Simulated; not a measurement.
# LiCa2: the cost of one run

Computed with an electronic-structure code (DFT PBE, scalar-relativistic, plane waves, PAW, unless a step's input says otherwise).

**1. The system as given**

The structure is orthorhombic, space group Amm2 (No. 38). The conventional cell has a = 5.009 Å, b = 3.149 Å, c = 16.347 Å, α = 90.00°, β = 90.00°, γ = 90.00°. Around Li (site symmetry mm2) lie 8 Mg at 3.07 to 3.15 Å and 4 Li at 3.15 Å. Around Li (site symmetry mm2) lie 8 Mg at 3.09 to 3.15 Å and 4 Li at 3.15 Å. Mg (site symmetry mm2) is surrounded by 2 Li at 3.07 Å and 10 Mg at 3.10 to 3.20 Å. Mg (site symmetry mm2) has 4 Li at 3.09 Å and 8 Mg at 3.11 to 3.20 Å as nearest neighbours. Mg (site symmetry mm2) has 6 Li at 3.09 to 3.10 Å and 6 Mg at 3.11 to 3.15 Å as nearest neighbours. Mg (site symmetry mm2) has 8 Mg at 3.10 to 3.15 Å and 4 Li at 3.15 Å as nearest neighbours.

Structure file:

```
CELL_PARAMETERS angstrom
5.00868 0.00000 0.00000
0.00000 1.57445 8.17356
0.00000 -1.57445 8.17356
ATOMIC_POSITIONS crystal
Li 0.50000 0.88915 0.88915
Li 0.50000 0.22243 0.22243
Mg 0.00000 0.99805 0.99805
Mg 0.00000 0.66856 0.66856
Mg 0.00000 0.33275 0.33275
Mg 0.50000 0.55573 0.55573
```

The structure comes from the Materials Project (structure only).

**2. Substitution of an element, cell strained: Mg → Ca, first probe**

Against the listed cell: Ca takes all sites of Mg, and lengths are scaled by 1.102 as a first guess of the size; strain xx, yy, zz, yz, xz, xy = +3.0, +2.9, +4.5, +0.0, +0.0, +0.0 %; atoms moved by 0.25 Å root mean square, at most 0.48 Å.

The input, input.yaml:

```yaml
crystal:
  lattice:
    - [5.6900662937, 0.0, 0.0]
    - [0.0, 1.786523855, 9.4151720135]
    - [0.0, -1.786523855, 9.4151720135]
  atoms:
    - { symbol: Li, position: [0.5, 0.8930797034, 0.8930797034] }
    - { symbol: Li, position: [0.5, 0.2279647125, 0.2279647125] }
    - { symbol: Ca, position: [0.0, 1.0031051682, 1.0031051682] }
    - { symbol: Ca, position: [0.0, 0.6394347548, 0.6394347548] }
    - { symbol: Ca, position: [0.0, 0.3537740208, 0.3537740208] }
    - { symbol: Ca, position: [0.5, 0.5493086404, 0.5493086404] }
basis:
  ecutwfc: 420
kpoints:
  mp_grid: { grid: [4, 6, 6] }
hamiltonian:
  xc: pbe
scf:
  occupations: { method: gaussian, width: 0.1 }
output:
  forces: true
  stress: true
  eigenvalues: true
```

On the command line:

```bash
dft run input.yaml --threads 1 --pin off --max-ram 1331MiB --backend cpu --events-out ev --progress --plain --runs-dir out
```

Q: Estimate wall time and peak memory on 1 thread of an Arm CPU, shared host.

About 17 s, with a peak of 0.43 GiB.
